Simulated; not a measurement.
# CsP2Pb: from a guess to a relaxed structure

The task: take a trial cell of CsP2Pb to zero force and stress.

Method: DFT PBE, scalar-relativistic, plane waves, PAW.

### 1 Starting point

The structure is tetragonal, space group P4/mmm (No. 123). Conventional cell: a = 4.688 Å, b = 4.688 Å, c = 6.630 Å, α = 90.00°, β = 90.00°, γ = 90.00°. Cs (site symmetry 4/mmm) has 6 P at 3.31 to 3.32 Å as nearest neighbours. P (site symmetry 4/mmm) is surrounded by 2 Cs at 3.31 Å and 4 Pb at 3.32 Å. Around P (site symmetry 4/mmm) lie 2 Pb at 3.31 Å and 4 Cs at 3.32 Å. Pb (site symmetry 4/mmm) has 6 P at 3.31 to 3.32 Å as nearest neighbours.

As a file:

```
Cs P Pb
1.0
     4.68812    0.00000    0.00000
     0.00000    4.68812    0.00000
     0.00000    0.00000    6.63000
Cs P Pb
1 2 1
Cartesian
  0.0000 0.0000 0.0000
  0.0000 0.0000 3.3150
  2.3441 2.3441 0.0000
  2.3441 2.3441 3.3150
```

A structure generator made this guess: ordered mixture on the cation sites of rock salt (P4/mmm, No. 123). Its size is a rough estimate.

### 2 The guess as it stands, on a coarse mesh

input.yaml reads:

```yaml
crystal:
  lattice:
    - [4.68811796, 0.0, 0.0]
    - [0.0, 4.68811796, 0.0]
    - [0.0, 0.0, 6.63]
  atoms:
    - { symbol: Cs, position: [0.0, 0.0, 0.0] }
    - { symbol: P, position: [0.0, 0.0, 0.5] }
    - { symbol: P, position: [0.5, 0.5, 0.0] }
    - { symbol: Pb, position: [0.5, 0.5, 0.5] }
basis:
  ecutwfc: 420
kpoints:
  mp_grid: { grid: [4, 4, 4] }
hamiltonian:
  xc: pbe
scf:
  occupations: { method: gaussian, width: 0.1 }
  lower_state_search: "off"
output:
  forces: true
  stress: true
  eigenvalues: true
```

Run with:

```
$ dft run input.yaml --threads 1 --pin off --max-ram 2048MiB --backend cpu --events-out ev --progress --plain --runs-dir out
```

The log of the run, cut to the lines that bear on the results:

```text
[...]
SCF converged after 8 iterations
Free energy (F): -19085.668268 eV
[...]
E sigma→0 (E₀):  -19085.638554 eV
Entropy (-TS):   -0.059429 eV (-14.857 meV/atom)
Fermi energy:    4.514583 eV
[...]
--- Forces (eV/Å), atoms counted from 1 ---
  atom   1  Cs    -0.00000000    -0.00000000     0.00000000
  atom   2  P     -0.00000000     0.00000000     0.00000000
  atom   3  P      0.00000000    -0.00000000     0.00000000
  atom   4  Pb     0.00000000     0.00000000     0.00000000
[...]
--- Stress (GPa, compression-positive) ---
       -2.959048       0.000000       0.000000
        0.000000      -2.959048       0.000000
        0.000000       0.000000      -3.899948
  P = ⅓ Tr σ = -3.2727 GPa (-32.727 kbar)
--- Band table (eV; the first three rows and the last of 18) ---
  k-point 0: bands = ["-16.1048", "-12.1341", "-12.1265", "-12.1214", "-12.1214", "-12.1102", "-5.0989", "-3.9498", "-3.2543", "-2.9974", "-2.9974", "-1.5993", "2.6259", "3.5230", "3.5230", "4.9724", "4.9724", "4.9858", "7.7281", "9.1191", "9.1191"]
[...]
```

Run time: 4.2 s. Hardware: 1 thread of Arm Neoverse V1, shared host; peak memory 0.39 GiB.

From the probe: pressure -3.3 GPa, largest force 0.00 eV/Å, gap on this mesh none (metal). The coarse relaxation is skipped.

### 3 Final relaxation

input.yaml, as its differences from that of step 2:

```diff
@@ -13,3 +13,3 @@
 kpoints:
-  mp_grid: { grid: [4, 4, 4] }
+  mp_grid: { grid: [10, 10, 8] }
 hamiltonian:
@@ -18,3 +18,2 @@
   occupations: { method: gaussian, width: 0.1 }
-  lower_state_search: "off"
 output:
@@ -23 +22,6 @@
   eigenvalues: true
+relax:
+  adjacent_minimum: "off"
+  f_tol: 0.01
+  max_steps: 80
+  cell: { stress_tol: 0.05 }
```

Run with:

```
$ dft run input.yaml --threads 1 --pin off --max-ram 2048MiB --backend cpu --events-out ev --progress --plain --runs-dir out
```

The log of the run:

```text
Warning: RAYON_NUM_THREADS=1 ignored (pool sized by the plan → 1); use --threads N
Engine: dft, aarch64-unknown-linux-gnu
Pseudopotentials: kind: paw
Pseudopotential: Cs, paw, valence charge 9, recommended cutoff 420 eV (normal), Cs.paw
Pseudopotential: P, paw, valence charge 5, recommended cutoff 420 eV (normal), P.paw
Pseudopotential: Pb, paw, valence charge 14, recommended cutoff 420 eV (normal), Pb.paw
Functional definition: PBE
  parameter kappa = 0.804
  parameter beta = 0.06672455060314922
  exchange = pbe_x(kappa = kappa, mu = beta*pi^2/3)
  correlation = pbe_c(beta = beta)
Crystal: 4 atoms, lattice volume = 145.717 Å³
Basis set: ecut = 420 eV, 2839 PW (Γ), exchange–correlation on 64×64×90 points (8 copies of the dense FFT grid, shifted against one another)
Bands: 21, of which v1, the nominal top of the filled ones, is band 17 counted from 1 (16 counted from 0)
Symmetry: 16 space group operations
Space group: P4/mmm (ITA 123), of the structure as read, at distance tolerance 5.3e-5 Å
k-points: 105 of 800
Non-local potential: Cs, projectors of the file, l = 0: 3, l = 1: 2, l = 2: 2, l = 3: 2
Non-local potential: P, projectors of the file, l = 0: 2, l = 1: 2, l = 2: 2
Non-local potential: Pb, projectors of the file, l = 0: 2, l = 1: 2, l = 2: 2, l = 3: 2
PAW form: soft (Blöchl's): semilocal exchange-correlation on the pseudo side does not see the compensation charge
PAW one-centre angular grid: Cs, 194 points (default); XC on 64 Gauss nodes
PAW one-centre angular grid: P, 110 points (default); XC on 64 Gauss nodes
PAW one-centre angular grid: Pb, 590 points (default); XC on 64 Gauss nodes
Initial density: superposition of atomic densities (neutral atoms: chi_scale 0, normalization atom), corrected by the library's trained network
Initial wavefunctions: pseudopotential atomic-orbital guess
Functional: x = pbe(κ = 0.804, μ = 0.2195149727645171), c = pbe(β = 0.06672455060314922)
SCF iter   1: F=—  HF=-19085.682981 eV  |F-HF|=—  |Δ(HF+E_count)|=         —  Δρ=1.83e-3  dr2=1.02e-2  ethr=1.77e-3  ⟨swp⟩=8.2  Hψ=12550  notcnv=0
preconditioner: auto → Kerker (q_TF=auto, 2.130 Å⁻¹)  [metal: Δε(μ)=0.006 eV  Ē_g=10.880 eV  σ=0.100 eV  W_gap=0.03  n_scr=28 (ndim 8)  ℏωp=17.1 eV  f_vac=0.002  D(μ)=6.80/eV (n_scr^D=58)]
SCF iter   2: F=—  HF=-19085.679026 eV  |F-HF|=—  |Δ(HF+E_count)|=   3.96e-3  Δρ=9.41e-4  dr2=2.57e-3  ethr=3.08e-5  ⟨swp⟩=2.1  Hψ=4634  notcnv=0
SCF iter   3: F=—  HF=-19085.679117 eV  |F-HF|=—  |Δ(HF+E_count)|=   9.07e-5  Δρ=2.81e-4  dr2=1.93e-4  ethr=7.79e-6  ⟨swp⟩=2.1  Hψ=3549  notcnv=0
SCF iter   4: F=—  HF=-19085.679166 eV  |F-HF|=—  |Δ(HF+E_count)|=   4.90e-5  Δρ=9.55e-5  dr2=1.57e-5  ethr=5.86e-7  ⟨swp⟩=2.6  Hψ=4017  notcnv=0
SCF iter   5: F=—  HF=-19085.679171 eV  |F-HF|=—  |Δ(HF+E_count)|=   5.21e-6  Δρ=2.42e-5  dr2=1.77e-6  ethr=4.75e-8  ⟨swp⟩=2.2  Hψ=3557  notcnv=0
SCF iter   6: F=—  HF=-19085.679172 eV  |F-HF|=—  |Δ(HF+E_count)|=   6.95e-7  Δρ=8.75e-6  dr2=2.19e-7  ethr=5.37e-9  ⟨swp⟩=2.2  Hψ=3925  notcnv=0
SCF iter   7: F=-19085.679172 eV  HF=-19085.679172 eV  |F-HF|=6.08e-9  |Δ(HF+E_count)|=   1.40e-7  Δρ=1.53e-6  dr2=4.77e-9  ethr=3.03e-10  ⟨swp⟩=7.1  Hψ=10776  notcnv=0
SCF 1 converged in 7 iterations: F = -19085.679172 eV  dr2 = 4.77e-9
relax step   1: F+E_penalty+E_count = -19085.67917175 eV  Δ(F+E_penalty+E_count) = +0.000e0 eV  max|allowed force component| = 8.571e-29 eV/Å  Δτ_max = 0.0000 Å  P = -3.331 GPa  Ω = 145.717 Å³  (7 SCF iters, dr2 threshold 1.00e-7 eV, accepted)
Crystal: 4 atoms, lattice volume = 130.111 Å³
Basis set: ecut = 420 eV, 2517 PW (Γ), exchange–correlation on 64×64×90 points (8 copies of the dense FFT grid, shifted against one another)
Initial density: handed on by an earlier stage of this run
Initial wavefunctions: those handed on with the density
iter 1 solved again at ethr=7.91e-4 eV; its pass at ethr=3.10e-3 eV (dr2=2.61e-1 eV) is discarded
SCF iter   1: F=—  HF=-19085.961805 eV  |F-HF|=—  |Δ(HF+E_count)|=         —  Δρ=5.98e-3  dr2=2.60e-1  ethr=7.91e-4  ⟨swp⟩=1.2  Hψ=16059  notcnv=0
preconditioner: auto → Kerker (q_TF=auto, 2.171 Å⁻¹)  [metal: Δε(μ)=0.008 eV  Ē_g=11.027 eV  σ=0.100 eV  W_gap=0.04  n_scr=20 (ndim 8)  ℏωp=18.1 eV  f_vac=0.000  D(μ)=4.08/eV (n_scr^D=28)]
SCF iter   2: F=—  HF=-19085.940070 eV  |F-HF|=—  |Δ(HF+E_count)|=   2.17e-2  Δρ=3.18e-3  dr2=7.84e-2  ethr=7.89e-4  ⟨swp⟩=1.1  Hψ=2215  notcnv=0
SCF iter   3: F=—  HF=-19085.931319 eV  |F-HF|=—  |Δ(HF+E_count)|=   8.75e-3  Δρ=6.16e-4  dr2=1.18e-3  ethr=2.38e-4  ⟨swp⟩=1.4  Hψ=2267  notcnv=0
SCF iter   4: F=—  HF=-19085.931445 eV  |F-HF|=—  |Δ(HF+E_count)|=   1.26e-4  Δρ=1.96e-4  dr2=1.48e-4  ethr=3.57e-6  ⟨swp⟩=3.0  Hψ=3891  notcnv=0
SCF iter   5: F=—  HF=-19085.931451 eV  |F-HF|=—  |Δ(HF+E_count)|=   5.85e-6  Δρ=5.53e-5  dr2=5.76e-6  ethr=4.48e-7  ⟨swp⟩=2.2  Hψ=3387  notcnv=0
SCF iter   6: F=-19085.931452 eV  HF=-19085.931452 eV  |F-HF|=4.57e-8  |Δ(HF+E_count)|=   1.33e-6  Δρ=1.07e-5  dr2=1.72e-7  ethr=1.21e-9  ⟨swp⟩=9.6  Hψ=11986  notcnv=0
SCF 2 converged in 6 iterations: F = -19085.931452 eV  dr2 = 1.72e-7
relax step   2: F+E_penalty+E_count = -19085.93145240 eV  Δ(F+E_penalty+E_count) = -2.523e-1 eV  max|allowed force component| = 8.549e-29 eV/Å  Δτ_max = 0.0000 Å  P = -1.573 GPa  Ω = 130.111 Å³  energy of the carried Pulay correction = +9.654e-4 eV  (6 SCF iters, dr2 threshold 4.00e-7 eV, accepted)
Crystal: 4 atoms, lattice volume = 118.728 Å³
Basis set: ecut = 420 eV, 2341 PW (Γ), exchange–correlation on 64×64×90 points (8 copies of the dense FFT grid, shifted against one another)
iter 1 solved again at ethr=2.90e-4 eV; its pass at ethr=3.10e-3 eV (dr2=9.56e-2 eV) is discarded
SCF iter   1: F=—  HF=-19085.981075 eV  |F-HF|=—  |Δ(HF+E_count)|=         —  Δρ=4.18e-3  dr2=9.56e-2  ethr=2.90e-4  ⟨swp⟩=1.7  Hψ=15520  notcnv=0
preconditioner: auto → Kerker (q_TF=auto, 2.204 Å⁻¹)  [metal: Δε(μ)=0.030 eV  Ē_g=11.226 eV  σ=0.100 eV  W_gap=0.17  n_scr=20 (ndim 8)  ℏωp=19.0 eV  f_vac=0.000  D(μ)=2.93/eV (n_scr^D=20)]
SCF iter   2: F=—  HF=-19085.970039 eV  |F-HF|=—  |Δ(HF+E_count)|=   1.10e-2  Δρ=2.40e-3  dr2=3.29e-2  ethr=2.90e-4  ⟨swp⟩=1.1  Hψ=2213  notcnv=0
SCF iter   3: F=—  HF=-19085.964900 eV  |F-HF|=—  |Δ(HF+E_count)|=   5.14e-3  Δρ=4.28e-4  dr2=5.71e-4  ethr=9.97e-5  ⟨swp⟩=2.0  Hψ=2506  notcnv=0
SCF iter   4: F=—  HF=-19085.964930 eV  |F-HF|=—  |Δ(HF+E_count)|=   3.05e-5  Δρ=1.54e-4  dr2=7.44e-5  ethr=1.73e-6  ⟨swp⟩=2.5  Hψ=3756  notcnv=0
SCF iter   5: F=—  HF=-19085.964931 eV  |F-HF|=—  |Δ(HF+E_count)|=   3.32e-7  Δρ=4.12e-5  dr2=2.42e-6  ethr=2.26e-7  ⟨swp⟩=2.3  Hψ=3449  notcnv=0
SCF iter   6: F=-19085.964931 eV  HF=-19085.964931 eV  |F-HF|=5.23e-8  |Δ(HF+E_count)|=   5.63e-7  Δρ=1.06e-5  dr2=1.33e-7  ethr=1.21e-9  ⟨swp⟩=8.4  Hψ=11353  notcnv=0
SCF 3 converged in 6 iterations: F = -19085.964931 eV  dr2 = 1.33e-7
relax step   3: F+E_penalty+E_count = -19085.96493141 eV  Δ(F+E_penalty+E_count) = -3.348e-2 eV  max|allowed force component| = 3.791e-29 eV/Å  Δτ_max = 0.0000 Å  P = +0.891 GPa  Ω = 118.728 Å³  energy of the carried Pulay correction = +1.742e-3 eV  (6 SCF iters, dr2 threshold 4.00e-7 eV, accepted)
Crystal: 4 atoms, lattice volume = 122.607 Å³
Basis set: ecut = 420 eV, 2445 PW (Γ), exchange–correlation on 64×64×90 points (8 copies of the dense FFT grid, shifted against one another)
iter 1 solved again at ethr=4.53e-5 eV; its pass at ethr=3.10e-3 eV (dr2=1.50e-2 eV) is discarded
SCF iter   1: F=—  HF=-19085.976203 eV  |F-HF|=—  |Δ(HF+E_count)|=         —  Δρ=1.63e-3  dr2=1.52e-2  ethr=4.53e-5  ⟨swp⟩=2.0  Hψ=16045  notcnv=0
preconditioner: auto → Kerker (q_TF=auto, 2.192 Å⁻¹)  [metal: Δε(μ)=0.022 eV  Ē_g=11.235 eV  σ=0.100 eV  W_gap=0.12  n_scr=20 (ndim 8)  ℏωp=18.7 eV  f_vac=0.000  D(μ)=3.82/eV (n_scr^D=28)]
SCF iter   2: F=—  HF=-19085.974573 eV  |F-HF|=—  |Δ(HF+E_count)|=   1.63e-3  Δρ=9.02e-4  dr2=4.72e-3  ethr=4.53e-5  ⟨swp⟩=1.2  Hψ=2241  notcnv=0
SCF iter   3: F=—  HF=-19085.973910 eV  |F-HF|=—  |Δ(HF+E_count)|=   6.63e-4  Δρ=1.59e-4  dr2=6.62e-5  ethr=1.43e-5  ⟨swp⟩=2.0  Hψ=2543  notcnv=0
SCF iter   4: F=—  HF=-19085.973928 eV  |F-HF|=—  |Δ(HF+E_count)|=   1.83e-5  Δρ=5.57e-5  dr2=8.99e-6  ethr=2.01e-7  ⟨swp⟩=2.5  Hψ=3698  notcnv=0
SCF iter   5: F=—  HF=-19085.973930 eV  |F-HF|=—  |Δ(HF+E_count)|=   1.01e-6  Δρ=2.03e-5  dr2=6.89e-7  ethr=2.72e-8  ⟨swp⟩=2.6  Hψ=3890  notcnv=0
SCF iter   6: F=-19085.973930 eV  HF=-19085.973930 eV  |F-HF|=1.67e-10  |Δ(HF+E_count)|=   4.22e-8  Δρ=4.42e-6  dr2=3.23e-8  ethr=1.21e-9  ⟨swp⟩=7.5  Hψ=10776  notcnv=0
SCF 4 converged in 6 iterations: F = -19085.973930 eV  dr2 = 3.23e-8
relax step   4: F+E_penalty+E_count = -19085.97392955 eV  Δ(F+E_penalty+E_count) = -8.998e-3 eV  max|allowed force component| = 2.840e-29 eV/Å  Δτ_max = 0.0000 Å  P = -0.109 GPa  Ω = 122.607 Å³  energy of the carried Pulay correction = +1.470e-3 eV  (6 SCF iters, dr2 threshold 4.00e-7 eV, accepted)
Crystal: 4 atoms, lattice volume = 122.166 Å³
Basis set: ecut = 420 eV, 2421 PW (Γ), exchange–correlation on 64×64×90 points (8 copies of the dense FFT grid, shifted against one another)
iter 1 solved again at ethr=3.47e-7 eV; its pass at ethr=3.10e-3 eV (dr2=1.15e-4 eV) is discarded
SCF iter   1: F=—  HF=-19085.974143 eV  |F-HF|=—  |Δ(HF+E_count)|=         —  Δρ=1.57e-4  dr2=1.25e-4  ethr=3.47e-7  ⟨swp⟩=3.0  Hψ=13974  notcnv=0
preconditioner: auto → Kerker (q_TF=auto, 2.194 Å⁻¹)  [metal: Δε(μ)=0.019 eV  Ē_g=11.219 eV  σ=0.100 eV  W_gap=0.10  n_scr=20 (ndim 8)  ℏωp=18.7 eV  f_vac=0.000  D(μ)=3.43/eV (n_scr^D=28)]
SCF iter   2: F=—  HF=-19085.974128 eV  |F-HF|=—  |Δ(HF+E_count)|=   1.58e-5  Δρ=8.82e-5  dr2=3.93e-5  ethr=3.47e-7  ⟨swp⟩=1.0  Hψ=2209  notcnv=0
SCF iter   3: F=—  HF=-19085.974121 eV  |F-HF|=—  |Δ(HF+E_count)|=   6.84e-6  Δρ=1.66e-5  dr2=9.30e-7  ethr=1.19e-7  ⟨swp⟩=2.1  Hψ=2793  notcnv=0
SCF iter   4: F=—  HF=-19085.974121 eV  |F-HF|=—  |Δ(HF+E_count)|=   1.16e-8  Δρ=6.18e-6  dr2=1.21e-7  ethr=2.82e-9  ⟨swp⟩=2.1  Hψ=3392  notcnv=0
iter 5 did not close the SCF: its close was put off for the readings that it lacked (scf_convergence_deferred on its scf_iter line)
SCF iter   5: F=-19085.974121 eV  HF=-19085.974121 eV  |F-HF|=7.13e-10  |Δ(HF+E_count)|=   1.25e-8  Δρ=1.66e-6  dr2=6.60e-9  ethr=3.68e-10  ⟨swp⟩=2.5  Hψ=3355  notcnv=0
SCF iter   6: F=-19085.974121 eV  HF=-19085.974121 eV  |F-HF|=3.27e-11  |Δ(HF+E_count)|=   1.27e-9  Δρ=3.76e-7  dr2=2.18e-10  ethr=2.00e-11  ⟨swp⟩=4.0  Hψ=10154  notcnv=0
SCF 5 converged in 6 iterations: F = -19085.974121 eV  dr2 = 2.18e-10
relax step   5: F+E_penalty+E_count = -19085.97412079 eV  Δ(F+E_penalty+E_count) = -1.912e-4 eV  max|allowed force component| = 9.466e-30 eV/Å  Δτ_max = 0.0000 Å  P = -0.004 GPa  Ω = 122.166 Å³  energy of the carried Pulay correction = +1.500e-3 eV  (6 SCF iters, dr2 threshold 4.61e-8 eV, accepted)
Basis set: ecut = 420 eV, 2421 PW (Γ), exchange–correlation on 60×60×90 points (8 copies of the dense FFT grid, shifted against one another)
Initial wavefunctions: pseudopotential atomic-orbital guess (no wavefunctions were taken with the density)
iter 1 solved again at ethr=2.79e-7 eV; its pass at ethr=3.10e-3 eV (dr2=9.22e-5 eV) is discarded
SCF iter   1: F=—  HF=-19085.973280 eV  |F-HF|=—  |Δ(HF+E_count)|=         —  Δρ=1.11e-4  dr2=2.53e-6  ethr=2.79e-7  ⟨swp⟩=4.0  Hψ=19659  notcnv=0
preconditioner: auto → Kerker (q_TF=auto, 2.194 Å⁻¹)  [metal: Δε(μ)=0.019 eV  Ē_g=11.222 eV  σ=0.100 eV  W_gap=0.11  n_scr=20 (ndim 8)  ℏωp=18.7 eV  f_vac=0.000  D(μ)=3.46/eV (n_scr^D=28)]
SCF iter   2: F=—  HF=-19085.973275 eV  |F-HF|=—  |Δ(HF+E_count)|=   5.31e-6  Δρ=5.65e-5  dr2=5.89e-7  ethr=7.67e-9  ⟨swp⟩=2.1  Hψ=3703  notcnv=0
SCF iter   3: F=—  HF=-19085.973276 eV  |F-HF|=—  |Δ(HF+E_count)|=   1.24e-6  Δρ=7.31e-6  dr2=1.62e-8  ethr=1.78e-9  ⟨swp⟩=2.0  Hψ=3702  notcnv=0
SCF iter   4: F=—  HF=-19085.973276 eV  |F-HF|=—  |Δ(HF+E_count)|=   1.96e-8  Δρ=2.72e-7  dr2=1.23e-10  ethr=4.90e-11  ⟨swp⟩=2.0  Hψ=3832  notcnv=0
iter 5 did not close the SCF: its close was put off for the readings that it lacked (scf_convergence_deferred on its scf_iter line)
SCF iter   5: F=-19085.973276 eV  HF=-19085.973276 eV  |F-HF|=3.64e-12  |Δ(HF+E_count)|=  7.28e-12  Δρ=1.13e-7  dr2=1.89e-11  ethr=1.00e-12  ⟨swp⟩=2.1  Hψ=3917  notcnv=0
SCF iter   6: F=-19085.973276 eV  HF=-19085.973276 eV  |F-HF|=1.46e-11  |Δ(HF+E_count)|=  1.09e-11  Δρ=3.56e-8  dr2=2.63e-12  ethr=1.00e-12  ⟨swp⟩=5.1  Hψ=10340  notcnv=0
SCF 6 converged in 6 iterations: F = -19085.973276 eV  dr2 = 2.63e-12
relax step   6: F+E_penalty+E_count = -19085.97327601 eV  Δ(F+E_penalty+E_count) = +8.448e-4 eV  max|allowed force component| = 9.664e-30 eV/Å  Δτ_max = 0.0000 Å  P = -0.011 GPa  Ω = 122.166 Å³  stress off target by 1.52e-2 GPa  SCF on the basis re-selected at this cell (its energy is not comparable with the rows above)  (6 SCF iters)
basis re-selected at this cell: Δ(F+E_penalty+E_count) = +8.448e-4 eV, ΔP = -0.007 GPa vs the last step (what re-selecting the basis moved, of the pressure what is left beyond the Pulay correction that the steps carried, after the strain that the cell walked since its last selection, with what the two solves' SCF thresholds leave and, on support functions, any second-order correction that the steps lacked; it is no measure of the basis error at this ecutwfc). The dense FFT grid was sized anew with the basis: this SCF ran on 30×30×45 points, the steps before it on 32×32×45, so part of this shift can come from that change (see relax.cell in the input reference). This SCF's stress stands 1.52e-2 GPa from its target on what of the cell is left free (relax.cell.stress_tol is 5.00e-2 GPa) and its largest allowed force component is 9.66e-30 eV/Å (relax.f_tol is 1.00e-2 eV/Å): within both
SCF converged after 6 iterations
Free energy (F): -19085.973276 eV
Harris-Foulkes:  -19085.973276 eV  (|F-HF|=1.46e-11)
Internal energy: -19085.955981 eV  (E = F + TS)
E sigma→0 (E₀):  -19085.964628 eV
Entropy (-TS):   -0.017295 eV (-4.324 meV/atom)
Fermi energy:    6.386955 eV
--- Per-component energies (eV) ---
  E_band       = -104.181496
  E_kinetic    = 565.965568
  E_local      = -1613.956482  (includes V_loc(G=0)·N_el)
  E_nonlocal   = 448.916268
  E_hartree    = 620.733684
  E_xc         = -514.252120
  E_vxc        = -375.620735  (∫ρ·V_xc dr)
  E_paw        = -16611.372631  (= ΣΔE_a)
  E_vpaw       = -370.953550  (= ΣTr[D̂ρ^β])
  E_aug_tail   = 0.000055  (compensation charges beyond the density's cutoff)
  E_ewald      = -1981.990322
  E_smearing   = -0.017295  (= −TS)
  E_closure    = -0.000000  (closes the sum)
  Σ components = -19085.973276   (vs F -19085.973276, Δ=0.00e0)
--- Forces (eV/Å), atoms counted from 1 ---
  atom   1  Cs     0.00000000     0.00000000     0.00000000
  atom   2  P      0.00000000     0.00000000     0.00000000
  atom   3  P     -0.00000000    -0.00000000     0.00000000
  atom   4  Pb     0.00000000    -0.00000000     0.00000000
  max |Σ_I F_I| component: 1.34e-29 eV/Å
--- Stress (GPa, compression-positive) ---
       -0.015225       0.000000       0.000000
        0.000000      -0.015225       0.000000
        0.000000       0.000000      -0.001721
  P = ⅓ Tr σ = -0.0107 GPa (-0.107 kbar)
--- Band table (eV; the first three rows and the last of 105) ---
  k-point 0: bands = ["-14.5291", "-10.0977", "-10.0888", "-10.0694", "-10.0615", "-10.0615", "-3.9141", "-2.3422", "-1.9255", "-1.4473", "-1.4473", "0.8228", "4.0973", "5.0656", "5.0656", "6.8727", "6.8727", "6.9835", "8.9967", "11.3541", "11.3541"]
  k-point 1: bands = ["-14.5285", "-10.0969", "-10.0888", "-10.0694", "-10.0616", "-10.0616", "-3.9594", "-2.4682", "-1.6847", "-1.4450", "-1.4450", "0.7186", "4.3336", "5.0456", "5.0456", "6.7062", "6.8687", "6.8687", "9.0266", "11.4325", "11.4325"]
  k-point 2: bands = ["-14.5271", "-10.0949", "-10.0887", "-10.0694", "-10.0617", "-10.0617", "-4.0654", "-2.5746", "-1.4396", "-1.4396", "-1.3185", "0.5452", "4.8039", "4.9976", "4.9976", "6.2371", "6.8616", "6.8616", "9.1057", "10.8945", "11.4671"]
  k-point 104: bands = ["-14.4309", "-10.1121", "-10.0688", "-10.0688", "-10.0687", "-10.0488", "-3.1162", "-2.6048", "-2.0369", "-2.0369", "-1.0933", "-0.2357", "3.2882", "3.2882", "5.4289", "6.7636", "6.9561", "6.9561", "8.7403", "11.0719", "11.0719"]
--- Relaxed structure (5 steps of the walk, 5 accepted, 1 SCFs on fresh bases) ---
  F+E_penalty+E_count = -19085.97327601 eV   max|allowed force component| = 9.664e-30 eV/Å   (the final SCF, on the basis selected at the relaxed cell)
  cell:  # Å, volume = 122.1658 Å³
    - [4.437557893511995, -2.0160750095572533e-33, 0.0]
    - [-2.0160750095572533e-33, 4.437557893511995, 0.0]
    - [0.0, 0.0, 6.203853329853436]
  atoms:
    - { symbol: Cs, position: [4.439836763409905e-35, -2.5775976691621293e-36, 0.0] }
    - { symbol: P, position: [1.933198251871597e-36, -2.557538543332074e-36, 0.5] }
    - { symbol: P, position: [0.5, 0.5, 0.0] }
    - { symbol: Pb, position: [0.5, 0.5, 0.5] }
```

Run time: 2.1 min. Hardware: 1 thread of Arm Neoverse V1, shared host; peak memory 0.58 GiB.

The steps of the relaxation:

```
step  energy from step 1 (eV/cell)  largest force component (eV/Å)  pressure (GPa)  volume (Å³)
   1                        0.0000                          0.0000           -3.33       145.72
   2                       -0.2523                          0.0000           -1.57       130.11
   3                       -0.2858                          0.0000            0.89       118.73
   4                       -0.2948                          0.0000           -0.11       122.61
   5                       -0.2949                          0.0000            0.00       122.17
   6                       -0.2941                          0.0000           -0.01       122.17
```

Step 1 is the start. Step 6 repeats the geometry before it on a plane-wave basis chosen anew for that cell, so its energy need not be comparable with the rows above.

|  | before | after | change |
| --- | --- | --- | --- |
| a (Å) | 4.688 | 4.438 | -5.3 % |
| b (Å) | 4.688 | 4.438 | -5.3 % |
| c (Å) | 6.630 | 6.204 | -6.4 % |
| volume (Å³/atom) | 36.43 | 30.54 | -16.2 % |
| shortest distance (Å) | 3.315 | 3.102 | -6.4 % |
| space group (0.01 Å) | P4/mmm | P4/mmm | same |

The run keeps the 16 symmetry operations of the start, so it could not have lowered the symmetry.

(Continued in part 2 of 2.)
